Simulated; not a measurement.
# Hg3Os: a trial structure relaxed, part 2 of 3

Where does Hg3Os go from the start given, Ni3Sn (D0_19) type (P6_3/mmc, No. 194)?

DFT PBE, scalar-relativistic, plane waves, PAW. Earlier steps stand in the parts before.

## 3. Coarse relaxation (candidate A)

input.yaml reads:

```yaml
crystal:
  lattice:
    - [6.3691016036, 0.0, 0.0]
    - [-3.1845508018, 5.515803788, 0.0]
    - [0.0, 0.0, 5.1121867403]
  atoms:
    - { symbol: Hg, position: [0.833, 0.666, 0.25] }
    - { symbol: Hg, position: [0.167, 0.833, 0.75] }
    - { symbol: Hg, position: [0.334, 0.167, 0.25] }
    - { symbol: Hg, position: [0.167, 0.334, 0.75] }
    - { symbol: Hg, position: [0.833, 0.167, 0.25] }
    - { symbol: Hg, position: [0.666, 0.833, 0.75] }
    - { symbol: Os, position: [0.3333333333, 0.6666666667, 0.25] }
    - { symbol: Os, position: [0.6666666667, 0.3333333333, 0.75] }
basis:
  ecutwfc: 420
kpoints:
  mp_grid: { grid: [3, 3, 4] }
hamiltonian:
  xc: pbe
scf:
  occupations: { method: gaussian, width: 0.1 }
  lower_state_search: "off"
output:
  forces: true
  stress: true
  eigenvalues: true
relax:
  adjacent_minimum: "off"
  f_tol: 0.04
  max_steps: 70
  cell: { stress_tol: 0.4 }
```

Launch:

```bash
> dft run input.yaml --threads 1 --pin off --max-ram 2560MiB --backend cpu --events-out ev --progress --plain --runs-dir out
```

What it wrote:

```text
Warning: RAYON_NUM_THREADS=1 ignored (pool sized by the plan → 1); use --threads N
Engine: dft, x86_64-unknown-linux-gnu
Pseudopotentials: kind: paw
Pseudopotential: Hg, paw, valence charge 20, recommended cutoff 420 eV (normal), Hg.paw
Pseudopotential: Os, paw, valence charge 16, recommended cutoff 420 eV (normal), Os.paw
Functional definition: PBE
  parameter kappa = 0.804
  parameter beta = 0.06672455060314922
  exchange = pbe_x(kappa = kappa, mu = beta*pi^2/3)
  correlation = pbe_c(beta = beta)
Crystal: 8 atoms, lattice volume = 179.595 Å³
Basis set: ecut = 420 eV, 3509 PW (Γ), exchange–correlation on 90×90×72 points (8 copies of the dense FFT grid, shifted against one another)
Bands: 92, of which v1, the nominal top of the filled ones, is band 76 counted from 1 (75 counted from 0)
Symmetry: 24 space group operations
Space group: P63/mmc (ITA 194), of the structure as read, at distance tolerance 5.6e-5 Å
k-points: 9 of 36
Non-local potential: Hg, projectors of the file, l = 0: 3, l = 1: 2, l = 2: 2, l = 3: 1
Non-local potential: Os, projectors of the file, l = 0: 3, l = 1: 2, l = 2: 2, l = 3: 1
PAW form: soft (Blöchl's): semilocal exchange-correlation on the pseudo side does not see the compensation charge
PAW one-centre angular grid: Hg, 590 points (default); XC on 64 Gauss nodes
PAW one-centre angular grid: Os, 590 points (default); XC on 64 Gauss nodes
Initial density: superposition of atomic densities (neutral atoms: chi_scale 0, normalization atom), corrected by the library's trained network
Initial wavefunctions: pseudopotential atomic-orbital guess
Functional: x = pbe(κ = 0.804, μ = 0.2195149727645171), c = pbe(β = 0.06672455060314922)
SCF iter   1: F=—  HF=-105641.998569 eV  |F-HF|=—  |Δ(HF+E_count)|=         —  Δρ=4.44e-3  dr2=4.78e-2  ethr=1.77e-3  ⟨swp⟩=5.6  Hψ=2724  notcnv=0  defer=14
preconditioner: auto → Kerker (q_TF=auto, 2.653 Å⁻¹)  [metal: Δε(μ)=0.040 eV  Ē_g=9.568 eV  σ=0.100 eV  W_gap=0.22  n_scr=58 (ndim 8)  ℏωp=26.0 eV  f_vac=0.000  D(μ)=5.21/eV (n_scr^D=32)]
SCF iter   2: F=—  HF=-105641.996422 eV  |F-HF|=—  |Δ(HF+E_count)|=   2.15e-3  Δρ=2.08e-3  dr2=1.62e-2  ethr=3.14e-5  ⟨swp⟩=1.3  Hψ=961  notcnv=0  defer=18
SCF iter   3: F=—  HF=-105641.994420 eV  |F-HF|=—  |Δ(HF+E_count)|=   2.00e-3  Δρ=5.04e-4  dr2=1.74e-3  ethr=1.07e-5  ⟨swp⟩=2.2  Hψ=903  notcnv=0  defer=18
SCF iter   4: F=—  HF=-105641.994200 eV  |F-HF|=—  |Δ(HF+E_count)|=   2.20e-4  Δρ=1.83e-4  dr2=6.04e-5  ethr=1.14e-6  ⟨swp⟩=2.0  Hψ=1145  notcnv=0  defer=18
SCF iter   5: F=—  HF=-105641.994099 eV  |F-HF|=—  |Δ(HF+E_count)|=   1.01e-4  Δρ=6.11e-5  dr2=1.50e-5  ethr=3.97e-8  ⟨swp⟩=2.0  Hψ=1159  notcnv=0  defer=18
SCF iter   6: F=—  HF=-105641.994098 eV  |F-HF|=—  |Δ(HF+E_count)|=   9.80e-7  Δρ=1.67e-5  dr2=8.88e-7  ethr=9.84e-9  ⟨swp⟩=2.2  Hψ=1079  notcnv=0  defer=18
SCF iter   7: F=-105641.994098 eV  HF=-105641.994098 eV  |F-HF|=7.74e-9  |Δ(HF+E_count)|=   1.07e-7  Δρ=5.00e-6  dr2=3.73e-8  ethr=6.58e-11  ⟨swp⟩=8.2  Hψ=3770  notcnv=0
SCF 1 converged in 7 iterations: F = -105641.994098 eV  dr2 = 3.73e-8
relax step   1: F+E_penalty+E_count = -105641.99409782 eV  Δ(F+E_penalty+E_count) = +0.000e0 eV  max|allowed force component| = 7.020e-1 eV/Å  Δτ_max = 0.0000 Å  P = -11.063 GPa  Ω = 179.595 Å³  (7 SCF iters, dr2 threshold 1.00e-7 eV, accepted)
Crystal: 8 atoms, lattice volume = 156.456 Å³
Basis set: ecut = 420 eV, 3023 PW (Γ), exchange–correlation on 90×90×72 points (8 copies of the dense FFT grid, shifted against one another)
Initial density: handed on by an earlier stage of this run
Initial wavefunctions: those handed on with the density
iter 1 solved again at ethr=7.64e-4 eV; its pass at ethr=3.10e-3 eV (dr2=1.16e0 eV) is discarded
SCF iter   1: F=—  HF=-105643.322174 eV  |F-HF|=—  |Δ(HF+E_count)|=         —  Δρ=1.68e-2  dr2=1.16e0  ethr=7.64e-4  ⟨swp⟩=2.0  Hψ=3537  notcnv=0
preconditioner: auto → Resta (q_TF=auto, 2.715 Å⁻¹)  ε∞=8.1  [insulator: Δε(μ)=0.140 eV  Ē_g=10.427 eV  σ=0.100 eV  W_gap=0.67  n_scr=58 (ndim 8)  ℏωp=27.8 eV  f_vac=0.000  D(μ)=3.87/eV (n_scr^D=26)  ε∞_Penn≈8.1]
SCF iter   2: F=—  HF=-105643.196258 eV  |F-HF|=—  |Δ(HF+E_count)|=   1.26e-1  Δρ=7.82e-3  dr2=2.71e-1  ethr=7.64e-4  ⟨swp⟩=1.1  Hψ=830  notcnv=0
SCF iter   3: F=—  HF=-105643.157242 eV  |F-HF|=—  |Δ(HF+E_count)|=   3.90e-2  Δρ=1.30e-3  dr2=2.84e-3  ethr=1.79e-4  ⟨swp⟩=1.0  Hψ=940  notcnv=0
SCF iter   4: F=—  HF=-105643.156914 eV  |F-HF|=—  |Δ(HF+E_count)|=   3.28e-4  Δρ=2.05e-4  dr2=5.36e-5  ethr=1.87e-6  ⟨swp⟩=2.1  Hψ=1227  notcnv=0
SCF iter   5: F=—  HF=-105643.156821 eV  |F-HF|=—  |Δ(HF+E_count)|=   9.37e-5  Δρ=5.41e-5  dr2=3.81e-6  ethr=3.52e-8  ⟨swp⟩=2.0  Hψ=1112  notcnv=0
SCF iter   6: F=-105643.156821 eV  HF=-105643.156821 eV  |F-HF|=3.06e-8  |Δ(HF+E_count)|=   8.91e-8  Δρ=1.03e-5  dr2=2.16e-7  ethr=5.26e-10  ⟨swp⟩=9.0  Hψ=3679  notcnv=0
SCF 2 converged in 6 iterations: F = -105643.156821 eV  dr2 = 2.16e-7
relax step   2: F+E_penalty+E_count = -105643.15682066 eV  Δ(F+E_penalty+E_count) = -1.163e0 eV  max|allowed force component| = 2.267e-1 eV/Å  Δτ_max = 0.0744 Å  P = -0.559 GPa  Ω = 156.456 Å³  energy of the carried Pulay correction = +7.555e-3 eV  (6 SCF iters, dr2 threshold 8.00e-7 eV, accepted)
Crystal: 8 atoms, lattice volume = 154.300 Å³
Basis set: ecut = 420 eV, 2987 PW (Γ), exchange–correlation on 90×90×72 points (8 copies of the dense FFT grid, shifted against one another)
iter 1 solved again at ethr=8.48e-6 eV; its pass at ethr=3.10e-3 eV (dr2=1.29e-2 eV) is discarded
SCF iter   1: F=—  HF=-105643.181609 eV  |F-HF|=—  |Δ(HF+E_count)|=         —  Δρ=2.31e-3  dr2=1.02e-2  ethr=8.48e-6  ⟨swp⟩=2.0  Hψ=3584  notcnv=0
preconditioner: auto → Kerker (q_TF=auto, 2.721 Å⁻¹)  [metal: Δε(μ)=0.091 eV  Ē_g=10.629 eV  σ=0.100 eV  W_gap=0.48  n_scr=46 (ndim 8)  ℏωp=28.0 eV  f_vac=0.000  D(μ)=3.94/eV (n_scr^D=26)]
SCF iter   2: F=—  HF=-105643.180664 eV  |F-HF|=—  |Δ(HF+E_count)|=   9.45e-4  Δρ=1.26e-3  dr2=3.60e-3  ethr=6.71e-6  ⟨swp⟩=1.0  Hψ=828  notcnv=0
SCF iter   3: F=—  HF=-105643.180165 eV  |F-HF|=—  |Δ(HF+E_count)|=   4.99e-4  Δρ=1.75e-4  dr2=1.22e-4  ethr=2.37e-6  ⟨swp⟩=1.4  Hψ=839  notcnv=0
SCF iter   4: F=—  HF=-105643.180053 eV  |F-HF|=—  |Δ(HF+E_count)|=   1.12e-4  Δρ=6.31e-5  dr2=1.19e-5  ethr=8.05e-8  ⟨swp⟩=2.4  Hψ=1150  notcnv=0
iter 5 did not close the SCF: its close was put off for the readings that it lacked (scf_convergence_deferred on its scf_iter line)
SCF iter   5: F=-105643.180050 eV  HF=-105643.180051 eV  |F-HF|=2.50e-7  |Δ(HF+E_count)|=   2.08e-6  Δρ=2.02e-5  dr2=7.90e-7  ethr=7.81e-9  ⟨swp⟩=2.0  Hψ=1198  notcnv=0
SCF iter   6: F=-105643.180051 eV  HF=-105643.180051 eV  |F-HF|=4.10e-9  |Δ(HF+E_count)|=   1.09e-8  Δρ=4.59e-6  dr2=3.63e-8  ethr=5.20e-10  ⟨swp⟩=3.9  Hψ=3264  notcnv=0
SCF 3 converged in 6 iterations: F = -105643.180051 eV  dr2 = 3.63e-8
relax step   3: F+E_penalty+E_count = -105643.18005065 eV  Δ(F+E_penalty+E_count) = -2.323e-2 eV  max|allowed force component| = 1.190e-1 eV/Å  Δτ_max = 0.0313 Å  P = +0.483 GPa  Ω = 154.300 Å³  energy of the carried Pulay correction = +8.312e-3 eV  (6 SCF iters, dr2 threshold 8.00e-7 eV, accepted)
[... 13 lines left out ...]
relax step   4: F+E_penalty+E_count = -105643.19340276 eV  Δ(F+E_penalty+E_count) = -1.335e-2 eV  max|allowed force component| = 2.821e-2 eV/Å  Δτ_max = 0.0044 Å  P = +0.228 GPa  Ω = 154.756 Å³  energy of the carried Pulay correction = +8.151e-3 eV  (6 SCF iters, dr2 threshold 8.00e-7 eV, accepted)
[... 12 lines left out ...]
relax step   5: F+E_penalty+E_count = -105643.20638174 eV  Δ(F+E_penalty+E_count) = -1.298e-2 eV  max|allowed force component| = 4.882e-2 eV/Å  Δτ_max = 0.0028 Å  P = +0.249 GPa  Ω = 155.067 Å³  energy of the carried Pulay correction = +8.041e-3 eV  (6 SCF iters, dr2 threshold 8.00e-7 eV, accepted)
[... 12 lines left out ...]
relax step   6: F+E_penalty+E_count = -105643.20706190 eV  Δ(F+E_penalty+E_count) = -6.802e-4 eV  max|allowed force component| = 7.765e-3 eV/Å  Δτ_max = 0.0050 Å  P = -0.038 GPa  Ω = 155.477 Å³  energy of the carried Pulay correction = +7.897e-3 eV  (6 SCF iters, dr2 threshold 1.49e-7 eV, accepted)
Basis set: ecut = 420 eV, 3041 PW (Γ), exchange–correlation on 80×80×72 points (8 copies of the dense FFT grid, shifted against one another)
Initial wavefunctions: pseudopotential atomic-orbital guess (no wavefunctions were taken with the density)
iter 1 solved again at ethr=9.14e-8 eV; its pass at ethr=3.10e-3 eV (dr2=1.39e-4 eV) is discarded
SCF iter   1: F=—  HF=-105643.199191 eV  |F-HF|=—  |Δ(HF+E_count)|=         —  Δρ=3.84e-4  dr2=3.49e-5  ethr=9.14e-8  ⟨swp⟩=3.0  Hψ=4752  notcnv=0
preconditioner: auto → Kerker (q_TF=auto, 2.718 Å⁻¹)  [metal: Δε(μ)=0.033 eV  Ē_g=10.597 eV  σ=0.100 eV  W_gap=0.18  n_scr=46 (ndim 8)  ℏωp=27.9 eV  f_vac=0.000  D(μ)=4.03/eV (n_scr^D=26)]
SCF iter   2: F=—  HF=-105643.199217 eV  |F-HF|=—  |Δ(HF+E_count)|=   2.58e-5  Δρ=2.00e-4  dr2=8.88e-6  ethr=2.30e-8  ⟨swp⟩=2.0  Hψ=1414  notcnv=0
SCF iter   3: F=—  HF=-105643.199226 eV  |F-HF|=—  |Δ(HF+E_count)|=   9.02e-6  Δρ=2.31e-5  dr2=2.34e-7  ethr=5.84e-9  ⟨swp⟩=2.0  Hψ=1407  notcnv=0
iter 4 did not close the SCF: its close was put off for the readings that it lacked (scf_convergence_deferred on its scf_iter line)
SCF iter   4: F=-105643.199226 eV  HF=-105643.199226 eV  |F-HF|=7.28e-10  |Δ(HF+E_count)|=   1.19e-7  Δρ=1.80e-6  dr2=3.85e-9  ethr=1.54e-10  ⟨swp⟩=2.0  Hψ=1202  notcnv=0
iter 5 did not close the SCF: its close was put off for the readings that it lacked (scf_convergence_deferred on its scf_iter line)
SCF iter   5: F=-105643.199226 eV  HF=-105643.199226 eV  |F-HF|=0.00e0  |Δ(HF+E_count)|=   1.09e-9  Δρ=2.58e-7  dr2=1.25e-10  ethr=2.53e-12  ⟨swp⟩=3.0  Hψ=1477  notcnv=0
SCF iter   6: F=-105643.199226 eV  HF=-105643.199226 eV  |F-HF|=0.00e0  |Δ(HF+E_count)|=  5.82e-11  Δρ=1.09e-7  dr2=2.95e-11  ethr=1.00e-12  ⟨swp⟩=1.6  Hψ=1838  notcnv=0
SCF 7 converged in 6 iterations: F = -105643.199226 eV  dr2 = 2.95e-11
relax step   7: F+E_penalty+E_count = -105643.19922622 eV  Δ(F+E_penalty+E_count) = +7.836e-3 eV  max|allowed force component| = 7.152e-3 eV/Å  Δτ_max = 0.0000 Å  P = -0.047 GPa  Ω = 155.477 Å³  stress off target by 5.77e-2 GPa  SCF on the basis re-selected at this cell (its energy is not comparable with the rows above)  (6 SCF iters)
basis re-selected at this cell: Δ(F+E_penalty+E_count) = +7.836e-3 eV, ΔP = -0.009 GPa vs the last step (what re-selecting the basis moved, of the pressure what is left beyond the Pulay correction that the steps carried, after the strain that the cell walked since its last selection, with what the two solves' SCF thresholds leave and, on support functions, any second-order correction that the steps lacked; it is no measure of the basis error at this ecutwfc). The dense FFT grid was sized anew with the basis: this SCF ran on 40×40×36 points, the steps before it on 45×45×36, so part of this shift can come from that change (see relax.cell in the input reference). This SCF's stress stands 5.77e-2 GPa from its target on what of the cell is left free (relax.cell.stress_tol is 4.00e-1 GPa) and its largest allowed force component is 7.15e-3 eV/Å (relax.f_tol is 4.00e-2 eV/Å): within both
SCF converged after 6 iterations
Free energy (F): -105643.199226 eV
Harris-Foulkes:  -105643.199226 eV  (|F-HF|=0.00e0)
Internal energy: -105643.179082 eV  (E = F + TS)
E sigma→0 (E₀):  -105643.189154 eV
Entropy (-TS):   -0.020144 eV (-2.518 meV/atom)
Fermi energy:    18.611564 eV
--- Per-component energies (eV) ---
  E_band       = -2245.253687
  E_kinetic    = 4752.812913
  E_local      = -15496.855317  (includes V_loc(G=0)·N_el)
  E_nonlocal   = 423.797071
  E_hartree    = 6637.052522
  E_xc         = -1856.810278
  E_vxc        = -2143.378132  (∫ρ·V_xc dr)
  E_paw        = -77684.094637  (= ΣΔE_a)
  E_vpaw       = -3055.740955  (= ΣTr[D̂ρ^β])
  E_aug_tail   = 0.005371  (compensation charges beyond the density's cutoff)
  E_ewald      = -22419.086727
  E_smearing   = -0.020144  (= −TS)
  E_closure    = 0.000000  (closes the sum)
  Σ components = -105643.199226   (vs F -105643.199226, Δ=0.00e0)
--- Forces (eV/Å), atoms counted from 1 ---
  atom   1  Hg    -0.00000000    -0.00715183     0.00000000
  atom   2  Hg     0.00619366    -0.00357591    -0.00000000
  atom   3  Hg     0.00619366     0.00357591     0.00000000
  atom   4  Hg     0.00000000     0.00715183    -0.00000000
  atom   5  Hg    -0.00619366     0.00357591     0.00000000
  atom   6  Hg    -0.00619366    -0.00357591    -0.00000000
  atom   7  Os     0.00000000     0.00000000    -0.00000000
  atom   8  Os    -0.00000000    -0.00000000     0.00000000
  max |Σ_I F_I| component: 1.94e-17 eV/Å
--- Stress (GPa, compression-positive) ---
       -0.041633      -0.000000      -0.000000
        0.000000      -0.041633      -0.000000
       -0.000000      -0.000000      -0.057712
  P = ⅓ Tr σ = -0.0470 GPa (-0.470 kbar)
--- Band table (eV; the first three rows and the last of 9) ---
  k-point 0: bands = ["-96.6563", "-96.6549", "-96.6534", "-96.6534", "-96.6526", "-96.6526", "-66.6079", "-66.6078", "-45.1823", "-45.1744", "-45.1306", "-45.1306", "-45.1274", "-45.1274", "-45.0947", "-45.0912", "-45.0912", "-45.0860", "-45.0846", "-45.0846", "-45.0771", "-45.0771", "-45.0725", "-45.0567", "-45.0567", "-45.0533", "-26.1287", "-26.1287", "-26.1270", "-26.1270", "-25.9654", "-25.9634", "8.3948", "9.5822", "9.7479", "9.9567", "9.9567", "10.0283", "10.0429", "10.1603", "10.1603", "10.5663", "10.5663", "11.1185", "11.1512", "11.1512", "11.1641", "11.1843", "11.3831", "11.3831", "11.6246", "11.6246", "11.6534", "11.6534", "12.0255", "12.0255", "12.1047", "12.1047", "12.2085", "12.2085", "12.6078", "12.7673", "12.8673", "14.3678", "15.5582", "15.7427", "15.7427", "16.1132", "16.1132", "16.4499", "17.6267", "17.6267", "17.7850", "17.7850", "18.5337", "18.7871", "18.7871", "19.3683", "19.5924", "19.5924", "20.6277", "22.2539", "22.2539", "22.6636", "22.6636", "22.7299", "23.8655", "23.8655", "24.2828", "24.7955", "26.8417", "27.1790"]
  k-point 1: bands = ["-96.6561", "-96.6551", "-96.6532", "-96.6532", "-96.6527", "-96.6527", "-66.6079", "-66.6078", "-45.1814", "-45.1759", "-45.1308", "-45.1308", "-45.1289", "-45.1289", "-45.0911", "-45.0911", "-45.0883", "-45.0864", "-45.0864", "-45.0840", "-45.0745", "-45.0721", "-45.0721", "-45.0591", "-45.0582", "-45.0582", "-26.1284", "-26.1284", "-26.1272", "-26.1272", "-25.9652", "-25.9638", "8.7664", "9.5354", "9.8178", "9.8345", "10.0381", "10.0381", "10.0388", "10.0388", "10.4340", "10.5650", "10.5650", "10.6418", "10.8160", "10.8160", "11.3251", "11.3623", "11.5944", "11.5944", "11.6023", "11.6023", "11.8039", "11.8039", "11.8985", "11.8985", "12.0555", "12.0555", "12.3506", "12.5810", "12.5810", "12.7990", "12.8571", "13.2418", "15.9056", "15.9056", "16.0219", "16.2810", "16.2810", "16.2956", "17.5107", "17.5107", "17.8200", "17.8200", "18.3926", "18.3926", "18.8066", "19.3929", "19.4643", "19.4643", "21.2618", "21.2618", "21.4944", "21.7240", "21.7240", "22.0320", "22.5194", "26.3532", "26.3532", "27.5323", "27.9681", "27.9681"]
  k-point 2: bands = ["-96.6556", "-96.6556", "-96.6530", "-96.6530", "-96.6530", "-96.6530", "-66.6079", "-66.6079", "-45.1790", "-45.1790", "-45.1307", "-45.1307", "-45.1307", "-45.1307", "-45.0895", "-45.0895", "-45.0895", "-45.0895", "-45.0793", "-45.0793", "-45.0734", "-45.0734", "-45.0636", "-45.0636", "-45.0636", "-45.0636", "-26.1278", "-26.1278", "-26.1278", "-26.1278", "-25.9647", "-25.9647", "9.3657", "9.3657", "9.9065", "9.9065", "10.0963", "10.0963", "10.0963", "10.0963", "10.4741", "10.4741", "10.4741", "10.4741", "10.5147", "10.5147", "11.5459", "11.5459", "11.5459", "11.5459", "11.6043", "11.6043", "11.8250", "11.8250", "12.0154", "12.0154", "12.0154", "12.0154", "12.4505", "12.4505", "12.4505", "12.4505", "12.8313", "12.8313", "16.3422", "16.3422", "16.3422", "16.3422", "17.0533", "17.0533", "17.2994", "17.2994", "17.2994", "17.2994", "18.1517", "18.1517", "18.8892", "18.8892", "18.8892", "18.8892", "20.9828", "20.9828", "20.9828", "20.9828", "21.2912", "21.2912", "26.3892", "26.3892", "28.7547", "28.7547", "28.7547", "28.7547"]
  k-point 8: bands = ["-96.6548", "-96.6548", "-96.6538", "-96.6538", "-96.6530", "-96.6530", "-66.6079", "-66.6079", "-45.1555", "-45.1555", "-45.1392", "-45.1392", "-45.1150", "-45.1150", "-45.1061", "-45.1061", "-45.0931", "-45.0931", "-45.0930", "-45.0930", "-45.0683", "-45.0683", "-45.0672", "-45.0672", "-45.0618", "-45.0618", "-26.1286", "-26.1286", "-26.1285", "-26.1285", "-25.9647", "-25.9647", "10.4119", "10.4119", "10.4565", "10.4565", "10.4993", "10.4993", "10.5654", "10.5654", "10.7076", "10.7076", "10.8012", "10.8012", "10.9247", "10.9247", "11.0571", "11.0571", "11.1731", "11.1731", "11.4102", "11.4102", "11.5288", "11.5288", "11.5668", "11.5668", "11.7662", "11.7662", "12.0674", "12.0674", "12.4467", "12.4467", "13.0914", "13.0914", "13.6213", "13.6213", "13.6227", "13.6227", "17.1165", "17.1165", "17.1521", "17.1521", "17.7934", "17.7934", "18.0453", "18.0453", "18.3327", "18.3327", "20.7182", "20.7182", "21.7312", "21.7312", "23.3900", "23.3900", "26.0807", "26.0807", "26.3776", "26.3776", "27.4249", "27.4249", "28.0612", "28.0612"]
--- Relaxed structure (6 steps of the walk, 6 accepted, 1 SCFs on fresh bases) ---
  F+E_penalty+E_count = -105643.19922622 eV   max|allowed force component| = 7.152e-3 eV/Å   (the final SCF, on the basis selected at the relaxed cell)
  cell:  # Å, volume = 155.4773 Å³
    - [5.926592235087654, 7.247132075286698e-34, 1.630604716939507e-34]
    - [-2.963296117543827, 5.132579433457504, -5.836262743893209e-34]
    - [1.3088118751157031e-34, -4.6535533337447226e-34, 5.111238978656063]
  atoms:
    - { symbol: Hg, position: [0.8294097850872233, 0.6588195701744467, 0.25] }
    - { symbol: Hg, position: [0.17059021491277673, 0.8294097850872234, 0.75] }
    - { symbol: Hg, position: [0.34118042982555336, 0.17059021491277668, 0.25] }
    - { symbol: Hg, position: [0.17059021491277668, 0.34118042982555336, 0.75] }
    - { symbol: Hg, position: [0.8294097850872233, 0.17059021491277668, 0.25] }
    - { symbol: Hg, position: [0.6588195701744468, 0.8294097850872234, 0.75] }
    - { symbol: Os, position: [0.33333333333333337, 0.6666666666666669, 0.25] }
    - { symbol: Os, position: [0.6666666666666667, 0.33333333333333337, 0.75] }
```

It took 60 s on 1 thread of Intel Xeon Platinum 8375C at 2.90GHz (Ice Lake), shared host; peak memory 0.55 GiB.

Step by step:

```
step  E - E(step 1) (eV/cell)  largest force component (eV/Å)  pressure (GPa)  volume (Å³)
   1                   0.0000                          0.7020          -11.06       179.59
   2                  -1.1627                          0.2267           -0.56       156.46
   3                  -1.1860                          0.1190            0.48       154.30
   4                  -1.1993                          0.0282            0.23       154.76
   5                  -1.2123                          0.0488            0.25       155.07
   6                  -1.2130                          0.0078           -0.04       155.48
   7                  -1.2051                          0.0072           -0.05       155.48
```

Step 1 is the start. Step 7 repeats the geometry before it on a plane-wave basis chosen anew for that cell, so its energy need not be comparable with the rows above.

|  | before | after | change |
| --- | --- | --- | --- |
| a (Å) | 6.369 | 5.927 | -6.9 % |
| b (Å) | 6.369 | 5.927 | -6.9 % |
| c (Å) | 5.112 | 5.111 | 0.0 % |
| volume (Å³/atom) | 22.45 | 19.43 | -13.4 % |
| shortest distance (Å) | 3.147 | 2.894 | -8.0 % |
| space group (0.01 Å) | P6_3/mmc | P6_3/mmc | same |

The run keeps the 24 symmetry operations of the start, so it could not have lowered the symmetry.

(Continued in part 3 of 3.)
